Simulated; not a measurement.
**BFH3NO: molecular dynamics**

The plan is to follow the molecule's vibrations and see whether its bonds hold. The start is relaxed first. Runs: 250 steps of 1 fs under a Nosé-Hoover thermostat at 700 K; 250 steps of 0.5 fs at constant energy, with velocities drawn for 1000 K. SMILES of the start: NB(O)F.

Method: RHF/def2-SVP.

### 1 The starting structure

Bond lengths: B1–O2 1.410 Å, O2–H3 1.010 Å, B1–N4 1.550 Å, N4–H5 1.060 Å, N4–H6 1.060 Å, B1–F7 1.320 Å. Angles: B1–O2–H3 109.5°, O2–B1–N4 120.0°, O2–B1–F7 120.0°, N4–B1–F7 120.0°, B1–N4–H5 120.0°, B1–N4–H6 120.0°, H5–N4–H6 120.0°.

Structure file:

```xyz
7

B     0.0000    0.0000    0.0000
O     0.0000    0.0000    1.4100
H    -0.9095   -0.2814    1.7471
N     1.3423    0.0000   -0.7750
H     1.8089   -0.9179   -1.0268
H     1.7937    0.9179   -1.0532
F    -1.1431    0.0000   -0.6600
```

### 2 Preparing the start

Contents of input.yaml:

```yaml
crystal:
  periodic: [false, false, false]
  atoms:
    - { symbol: B, position_ang: [0.0, 0.0, 0.0] }
    - { symbol: O, position_ang: [0.0, 0.0, 1.41] }
    - { symbol: H, position_ang: [-0.9095, -0.2814, 1.7471] }
    - { symbol: "N", position_ang: [1.3423, 0.0, -0.775] }
    - { symbol: H, position_ang: [1.8089, -0.9179, -1.0268] }
    - { symbol: H, position_ang: [1.7937, 0.9179, -1.0532] }
    - { symbol: F, position_ang: [-1.1431, 0.0, -0.66] }
basis:
  gaussian: { orbitals: def2-SVP }
hamiltonian:
  xc: hf
relax:
  f_tol: 0.02
  max_steps: 40
```

Started as:

```sh
$ dft run input.yaml --threads 1 --pin off --max-ram 2048MiB --backend cpu --events-out ev --progress --plain --runs-dir out
```

Standard output (excerpt; [...] marks lines left out):

```text
Warning: RAYON_NUM_THREADS=1 ignored (pool sized by the plan → 1); use --threads N
[...]
Functional definition: HF
[...]
770 factors; integrals over basis functions are off by at most 4.6e-4 eV
[...]
mean field -6941.74738401 eV, -255.1045110770 hartree, gradient 1.5e-5 eV, S^2 0.000000; 0 other end points of the search recorded, 0 dependent functions left out
[...]
reference -6941.74738401 eV, -255.1045110770 hartree; 16, 16 occupied and 55, 55 virtual orbitals, 770 factors
relax step   1: F+E_penalty+E_count = -6941.74738401 eV  Δ(F+E_penalty+E_count) = +0.000e0 eV  max|allowed force component| = 3.322e0 eV/Å  Δτ_max = 0.0000 Å  (27 SCF iters, accepted)
[...]
relax step   3: F+E_penalty+E_count = -6942.41191444 eV  Δ(F+E_penalty+E_count) = -1.108e-1 eV  max|allowed force component| = 1.858e0 eV/Å  Δτ_max = 0.0777 Å  (26 SCF iters, accepted)
[...]
relax step   5: F+E_penalty+E_count = -6942.77423361 eV  Δ(F+E_penalty+E_count) = -1.815e-1 eV  max|allowed force component| = 2.007e0 eV/Å  Δτ_max = 0.2000 Å  (29 SCF iters, accepted)
[...]
relax step   7: F+E_penalty+E_count = -6943.20677441 eV  Δ(F+E_penalty+E_count) = -1.709e-1 eV  max|allowed force component| = 2.790e-1 eV/Å  Δτ_max = 0.2000 Å  (28 SCF iters, accepted)
[...]
relax step   8: F+E_penalty+E_count = -6943.22493898 eV  Δ(F+E_penalty+E_count) = -1.816e-2 eV  max|allowed force component| = 2.059e-2 eV/Å  Δτ_max = 0.0892 Å  (22 SCF iters, accepted)
[...]
relax step   9: F+E_penalty+E_count = -6943.22505534 eV  Δ(F+E_penalty+E_count) = -1.164e-4 eV  max|allowed force component| = 7.044e-3 eV/Å  Δτ_max = 0.0061 Å  (23 SCF iters, accepted)
770 factors; integrals over basis functions are off by at most 3.1e-4 eV
[...]
mean field -6943.22505534 eV, -255.1588144968 hartree, gradient 6.5e-5 eV, S^2 0.000000; 1 other end points of the search recorded, 0 dependent functions left out
[...]
reference -6943.22505534 eV, -255.1588144968 hartree; 16, 16 occupied and 55, 55 virtual orbitals, 770 factors
Total energy: -6943.22505534 eV, -255.1588144968 hartree
Atom 0 at     0.075875     0.040000     0.008338 Å, force    -0.000494    -0.002533     0.007044 eV/Å
Atom 1 at    -0.021553    -0.497286     1.245105 Å, force     0.003136    -0.000355    -0.003388 eV/Å
Atom 2 at    -0.875439    -0.405506     1.636933 Å, force    -0.002514     0.001611    -0.001240 eV/Å
Atom 3 at     1.266578    -0.004411    -0.721658 Å, force     0.003165     0.000697    -0.002553 eV/Å
Atom 4 at     2.094185    -0.432052    -0.365761 Å, force    -0.002025     0.001553    -0.001338 eV/Å
Atom 5 at     1.350191     0.389369    -1.633990 Å, force     0.001144    -0.001823     0.001473 eV/Å
Atom 6 at    -0.997538     0.628487    -0.526868 Å, force    -0.002412     0.000850     0.000002 eV/Å
Dipole moment:     0.148397    -0.031914    -0.033269 e Å
```

Wall time 12 s (1 thread of Arm Neoverse V2, shared host); peak memory 0.15 GiB.

The steps of the relaxation:

```tsv
step	energy from step 1 (eV)	largest force component (eV/Å)
1	0.0000	3.3224
2	-0.5537	2.8794
3	-0.6645	1.8581
4	-0.8454	0.9788
5	-1.0269	2.0067
6	-1.2885	1.0519
7	-1.4594	0.2790
8	-1.4776	0.0206
9	-1.4777	0.0070
```

Step 1 is the start.

After: Bond lengths: B1–O2 1.352 Å, O2–H3 0.944 Å, B1–N4 1.397 Å, N4–H5 0.997 Å, N4–H6 0.997 Å, B1–F7 1.336 Å. Angles: B1–O2–H3 114.0°, O2–B1–N4 121.8°, O2–B1–F7 118.9°, N4–B1–F7 119.3°, B1–N4–H5 122.3°, B1–N4–H6 122.5°, H5–N4–H6 115.2°.

### 3 Run 1

250 steps of 1 fs under a Nosé-Hoover thermostat at 700 K, from the relaxed start.

Contents of input.yaml:

```yaml
crystal:
  periodic: [false, false, false]
  atoms:
    - { symbol: B, position_ang: [0.075875, 0.04, 0.008338] }
    - { symbol: O, position_ang: [-0.021553, -0.497286, 1.245105] }
    - { symbol: H, position_ang: [-0.875439, -0.405506, 1.636933] }
    - { symbol: "N", position_ang: [1.266578, -0.004411, -0.721658] }
    - { symbol: H, position_ang: [2.094185, -0.432052, -0.365761] }
    - { symbol: H, position_ang: [1.350191, 0.389369, -1.63399] }
    - { symbol: F, position_ang: [-0.997538, 0.628487, -0.526868] }
basis:
  gaussian: { orbitals: def2-SVP }
hamiltonian:
  xc: hf
md:
  timestep: 1.0
  n_steps: 250
  ensemble: nvt_nose_hoover
  temperature: 700.0
  initial_velocities: maxwell_boltzmann
  seed: 553383
```

Started as:

```sh
$ dft run input.yaml --threads 1 --pin off --max-ram 2048MiB --backend cpu --events-out ev --progress --plain --runs-dir out
```

Standard output (excerpt; [...] marks lines left out):

```text
Warning: RAYON_NUM_THREADS=1 ignored (pool sized by the plan → 1); use --threads N
[...]
[... 1 set-up line as earlier in the session ...]
[...]
767 factors; integrals over basis functions are off by at most 2.7e-4 eV
[...]
mean field -6943.22505350 eV, -255.1588144293 hartree, gradient 1.0e-5 eV, S^2 0.000000; 0 other end points of the search recorded, 0 dependent functions left out
[...]
reference -6943.22505350 eV, -255.1588144293 hartree; 16, 16 occupied and 55, 55 virtual orbitals, 767 factors
md step     0: t =     0.00 fs  T =   700.0 K  F+E_penalty+E_count = -6943.22505350 eV  E_kin = 0.452410 eV  conserved = -6942.77264351 eV  (27 SCF iters)
[...]
md step    19: t =    19.00 fs  T =   185.6 K  F+E_penalty+E_count = -6942.87924782 eV  E_kin = 0.119965 eV  conserved = -6942.76193274 eV  (23 SCF iters)
[...]
md step    38: t =    38.00 fs  T =   454.9 K  F+E_penalty+E_count = -6943.04255061 eV  E_kin = 0.293990 eV  conserved = -6942.76534319 eV  (22 SCF iters)
[...]
md step    57: t =    57.00 fs  T =   443.9 K  F+E_penalty+E_count = -6943.01427583 eV  E_kin = 0.286899 eV  conserved = -6942.76683832 eV  (22 SCF iters)
[...]
md step    74: t =    74.00 fs  T =   395.8 K  F+E_penalty+E_count = -6942.95421373 eV  E_kin = 0.255789 eV  conserved = -6942.76392153 eV  (22 SCF iters)
md step    75: t =    75.00 fs  T =   454.6 K  F+E_penalty+E_count = -6942.98503401 eV  E_kin = 0.293786 eV  conserved = -6942.75899822 eV  (23 SCF iters)
```

### 4 The output, continued: dynamics from the start

Output, continued (excerpt; [...] marks lines left out):

```text
md step    76: t =    76.00 fs  T =   604.3 K  F+E_penalty+E_count = -6943.08547937 eV  E_kin = 0.390578 eV  conserved = -6942.76548837 eV  (23 SCF iters)
[...]
md step   100: t =   100.00 fs  T =   364.9 K  F+E_penalty+E_count = -6942.86508774 eV  E_kin = 0.235810 eV  conserved = -6942.76285770 eV  (22 SCF iters)
[...]
md step   124: t =   124.00 fs  T =   841.3 K  F+E_penalty+E_count = -6943.09929110 eV  E_kin = 0.543701 eV  conserved = -6942.76748209 eV  (22 SCF iters)
[...]
md step   148: t =   148.00 fs  T =   479.8 K  F+E_penalty+E_count = -6942.78213173 eV  E_kin = 0.310121 eV  conserved = -6942.75420773 eV  (25 SCF iters)
[...]
md step   171: t =   171.00 fs  T =   780.7 K  F+E_penalty+E_count = -6942.93383764 eV  E_kin = 0.504587 eV  conserved = -6942.77127008 eV  (28 SCF iters)
md step   172: t =   172.00 fs  T =   686.0 K  F+E_penalty+E_count = -6942.86338336 eV  E_kin = 0.443381 eV  conserved = -6942.76436788 eV  (23 SCF iters)
```

### 5 More of the same log: dynamics from the start

Output, continued (excerpt; [...] marks lines left out):

```text
md step   173: t =   173.00 fs  T =   482.2 K  F+E_penalty+E_count = -6942.71949606 eV  E_kin = 0.311632 eV  conserved = -6942.75406072 eV  (23 SCF iters)
[...]
md step   192: t =   192.00 fs  T =   859.1 K  F+E_penalty+E_count = -6942.93789903 eV  E_kin = 0.555263 eV  conserved = -6942.75885248 eV  (22 SCF iters)
[...]
md step   211: t =   211.00 fs  T =   772.0 K  F+E_penalty+E_count = -6942.86070774 eV  E_kin = 0.498962 eV  conserved = -6942.76533838 eV  (23 SCF iters)
[...]
md step   230: t =   230.00 fs  T =   575.8 K  F+E_penalty+E_count = -6942.70211940 eV  E_kin = 0.372167 eV  conserved = -6942.75446445 eV  (23 SCF iters)
[...]
md step   249: t =   249.00 fs  T =  1095.0 K  F+E_penalty+E_count = -6943.03116709 eV  E_kin = 0.707697 eV  conserved = -6942.76847975 eV  (22 SCF iters)
[...]
md step   250: t =   250.00 fs  T =   863.1 K  F+E_penalty+E_count = -6942.86891830 eV  E_kin = 0.557813 eV  conserved = -6942.75728637 eV  (28 SCF iters)
Total energy: -6942.86891830 eV, -255.1457267018 hartree
Atom 0 at     0.079226     0.045823     0.009086 Å, force     1.715192    -1.550672     1.560598 eV/Å
Atom 1 at    -0.070566    -0.537942     1.245808 Å, force    -0.184889     1.069221    -0.371875 eV/Å
Atom 2 at    -0.851907    -0.165469     1.657481 Å, force     0.551022    -0.580043    -0.122109 eV/Å
Atom 3 at     1.262704     0.075577    -0.739748 Å, force     2.030844    -1.223588    -2.152750 eV/Å
Atom 4 at     2.157713    -0.349509    -0.433923 Å, force    -1.669303     0.619888    -0.251778 eV/Å
Atom 5 at     1.201534     0.054518    -1.796259 Å, force     0.018885     0.391017     2.510863 eV/Å
Atom 6 at    -0.952045     0.601090    -0.503412 Å, force    -2.461751     1.274178    -1.172949 eV/Å
Dipole moment:     0.111903    -0.032263    -0.101156 e Å
```

Run time: 2.6 min. Hardware: 1 thread of Arm Neoverse V2, shared host; peak memory 0.11 GiB.

### 6 The trajectory

One step in 13; energies are changes from step 0:

```tsv
time (fs)	T (K)	potential energy change (meV/atom)	conserved energy change (meV/atom)
0.0	700	0.0	0.00
13.0	360	31.9	0.33
26.0	323	36.1	0.41
39.0	477	23.6	0.49
52.0	235	48.8	1.11
65.0	353	39.5	0.67
78.0	693	12.6	0.74
91.0	501	35.7	0.95
104.0	359	53.5	1.53
117.0	556	41.4	1.26
130.0	250	77.4	2.49
143.0	497	58.7	1.98
156.0	658	50.0	2.58
169.0	599	60.8	3.22
182.0	600	63.2	2.56
195.0	561	70.9	3.51
208.0	388	89.5	3.43
221.0	560	75.2	3.08
234.0	544	78.7	3.14
247.0	877	49.5	2.64
250.0	863	50.9	2.19
```

time (fs), T (K) and a bar:
```
      0.0        700 ####################
     11.0        379 ######
     22.0        394 #######
     33.0        462 ##########
     43.0        472 ##########
     54.0        243 
     65.0        353 #####
     76.0        604 ################
     87.0        482 ##########
     98.0        340 ####
    109.0        360 #####
    120.0        505 ###########
    130.0        250 
    141.0        273 #
    152.0        514 ############
    163.0        692 ####################
    174.0        387 ######
    185.0        545 #############
    196.0        485 ###########
    207.0        543 #############
    217.0        419 ########
    228.0        701 ####################
    239.0        933 ##############################
    250.0        863 ###########################
```

Maxima of the velocity power spectrum (cm⁻¹, relative height; resolution about 270 cm⁻¹): 430 (100), 1470 (92), 1730 (50), 3900 (46).

(Continued in part 2 of 2.)
